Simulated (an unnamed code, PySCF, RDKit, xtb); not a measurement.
# Isomers of C3H11AlOS, a sample narrowed down, part 4 of 4

Which of a sample of isomers of C3H11AlOS is the most stable in the gas at 298.15 K, and what are its properties? The sample is small against all isomers, and the most stable one of this formula need not be in it. One structure proposed beforehand is put among the starts (marked given), to see whether the search confirms or beats it.

xtb, the unnamed code and PySCF; isolated molecules.

## Step 16: The cation at the same geometry (PBE0/def2-SVPD)

input.yaml

```yaml
crystal:
  periodic: [false, false, false]
  atoms:
    - {symbol: C, position_ang: [-1.403887, -1.796693, -0.216866]}
    - {symbol: C, position_ang: [-1.600722, -0.611224, -1.138835]}
    - {symbol: C, position_ang: [1.649002, 0.370080, 1.279199]}
    - {symbol: Al, position_ang: [0.659908, 1.560284, 0.078821]}
    - {symbol: O, position_ang: [-0.972411, 1.935474, 0.567237]}
    - {symbol: S, position_ang: [0.025056, -0.068810, -1.792202]}
    - {symbol: H, position_ang: [-0.773737, -1.531449, 0.644864]}
    - {symbol: H, position_ang: [-2.380055, -2.120730, 0.173810]}
    - {symbol: H, position_ang: [-0.942979, -2.650684, -0.735804]}
    - {symbol: H, position_ang: [-2.228767, -0.869401, -2.003447]}
    - {symbol: H, position_ang: [-2.019790, 0.250672, -0.597836]}
    - {symbol: H, position_ang: [-0.423250, 0.893983, -2.628196]}
    - {symbol: H, position_ang: [1.389531, 2.645667, -0.849399]}
    - {symbol: H, position_ang: [2.429432, -0.206002, 0.754319]}
    - {symbol: H, position_ang: [0.992692, -0.346700, 1.800497]}
    - {symbol: H, position_ang: [2.159030, 0.957555, 2.062343]}
    - {symbol: H, position_ang: [-1.371853, 2.781119, 0.355695]}
basis:
  gaussian:
    orbitals: def2-SVPD
magnetization:
  spin_polarized: true
  initial_magnetization: 1
total_charge: 1
hamiltonian:
  xc: pbe0
```

The run is started by

```sh
dft run input.yaml --threads 2 --pin off --max-ram 6090MiB --events-out events.jsonl --progress --plain --runs-dir runs
```

Output, cut to the lines that bear on the results:

```text
Warning: RAYON_NUM_THREADS=2 ignored (pool sized by the plan → 2); use --threads N
Functional definition: PBE0
  name "PBE0"
[...]
1916 factors; their error is unknown
[...]
mean field -22740.66576580 eV, -835.7040527162 hartree, gradient 2.1e-5 eV, S^2 0.759633; 5 other end points of the search recorded, 0 dependent functions left out
reference -22740.66581881 eV, -835.7040546642 hartree; 33, 32 occupied and 189, 190 virtual orbitals, 1916 factors
Total energy: -22740.66581881 eV, -835.7040546642 hartree
```

Wall time 39 s (2 threads of Arm Neoverse V1, shared host); peak memory 1 GiB.

Difference from the parent: 9.27 eV.

## Step 17: The anion at the same geometry (PBE0/def2-SVPD)

input.yaml: that of step 16 with these lines changed.

```diff
@@ -21,9 +21,6 @@
 basis:
-  gaussian:
-    orbitals: def2-SVPD
-magnetization:
-  spin_polarized: true
-  initial_magnetization: 1
-total_charge: 1
-hamiltonian:
-  xc: pbe0
+  gaussian: {orbitals: def2-SVPD}
+total_charge: -1
+magnetization: {spin_polarized: true, initial_magnetization: 1}
+hamiltonian: {xc: {name: PBE0}}
+scf: {lower_state_search: off}
```

The run is started by

```sh
dft run input.yaml --threads 2 --pin off --max-ram 6090MiB --events-out events.jsonl --progress --plain --runs-dir runs
```

Output, cut to the lines that bear on the results:

```text
Warning: RAYON_NUM_THREADS=2 ignored (pool sized by the plan → 2); use --threads N
[... 2 set-up lines as earlier in the session ...]
[...]
1916 factors; their error is unknown
[...]
mean field -22749.17499270 eV, -836.0167610372 hartree, gradient 4.8e-6 eV, S^2 0.750825; 0 other end points of the search recorded, 0 dependent functions left out
reference -22749.17504742 eV, -836.0167630481 hartree; 34, 33 occupied and 188, 189 virtual orbitals, 1916 factors
Total energy: -22749.17504742 eV, -836.0167630481 hartree
Checks for a lower state left out: stability, starts, cluster_reference, orbital_swaps, neighbouring_geometries, increment
```

It took 15 s on 2 threads of Arm Neoverse V1, shared host; peak memory 0.86 GiB.

Parent less the species with the added electron: -0.76 eV. In this basis the extra electron isn't bound at this geometry, so the number hangs on the basis; a diffuse state bound by the dipole can't be described by it.

## Step 18: The triplet at the same geometry (PBE0/def2-SVPD)

input.yaml: that of step 17 with these lines changed.

```diff
@@ -21,6 +21,8 @@
 basis:
-  gaussian: {orbitals: def2-SVPD}
-total_charge: -1
-magnetization: {spin_polarized: true, initial_magnetization: 1}
-hamiltonian: {xc: {name: PBE0}}
-scf: {lower_state_search: off}
+  gaussian:
+    orbitals: def2-SVPD
+magnetization:
+  spin_polarized: true
+  initial_magnetization: 2
+hamiltonian:
+  xc: {name: PBE0}
```

The run is started by

```sh
dft run input.yaml --threads 2 --pin off --max-ram 6090MiB --events-out events.jsonl --progress --plain --runs-dir runs
```

Output, cut to the lines that bear on the results:

```text
Warning: RAYON_NUM_THREADS=2 ignored (pool sized by the plan → 2); use --threads N
[... 2 set-up lines as earlier in the session ...]
[...]
1916 factors; their error is unknown
[...]
mean field -22744.27702659 eV, -835.8367641025 hartree, gradient 2.1e-5 eV, S^2 2.006204; 7 other end points of the search recorded, 0 dependent functions left out
reference -22744.27709313 eV, -835.8367665478 hartree; 34, 32 occupied and 188, 190 virtual orbitals, 1916 factors
Total energy: -22744.27709313 eV, -835.8367665478 hartree
```

Run time: 42 s. Hardware: 2 threads of Arm Neoverse V1, shared host; peak memory 1 GiB.

It lies 5.65 eV above the singlet.

## Step 19: Results

This closing draws on all 4 parts.

| quantity | value |
| --- | --- |
| lowest structure found | CC[SH+][AlH-]([CH3])[OH], singlet |
| next finalist | CC[SH+][AlH-]([CH3])[OH], singlet, 0.1 kcal/mol higher in G |
| share at equilibrium, among the finalists | 55.4 % |
| funnel | 72 starts, 63 minima at GFN2-xTB from these starts (65 with those found later), 14 screening runs, 4 relaxed, 4 ranked |
| dipole moment (PBE0/def2-SVPD) | 3.53 D |
| HOMO energy (PBE0/def2-SVPD) | -7.32 eV |
| LUMO energy (PBE0/def2-SVPD) | -0.49 eV |
| HOMO–LUMO gap (PBE0/def2-SVPD) | 6.82 eV |
| lowest excitation (TD-CAM-B3LYP/def2-SVPD) | 6.10 eV (f = 0.005) |
| strongest of the states computed, same level | 7.70 eV (f = 0.081) |
| lowest triplet excitation, same level, Tamm-Dancoff | 5.71 eV |
| vertical ionisation energy | 9.27 eV |
| vertical electron affinity | -0.76 eV (unbound: the value depends on the basis) |
| vertical triplet less singlet | +5.65 eV |

What this shows: The search ends on `CC[SH+][AlH-]([CH3])[OH]`. The next finalist is drawn with the same bonds. At 0.1 kcal/mol the two aren't resolved. GFN2-xTB, r2SCAN-D4/def2-SVP, PBE0-D4/def2-SVP, HF/def2-SVP and MP2/def2-SVP already put its bonding pattern lowest among the structures in one piece; HF/STO-3G favours the singlet C[O][Al-]([CH3])([CH3])[SH2+]. 13 minima inside the window were never screened. The winner is a donor-acceptor adduct; its parts set free weren't ranked, and entropy favours them in the gas. The search beats the structure proposed beforehand. Lowest found is not proven lowest: the search is finite, and each finalist counts with one conformer.
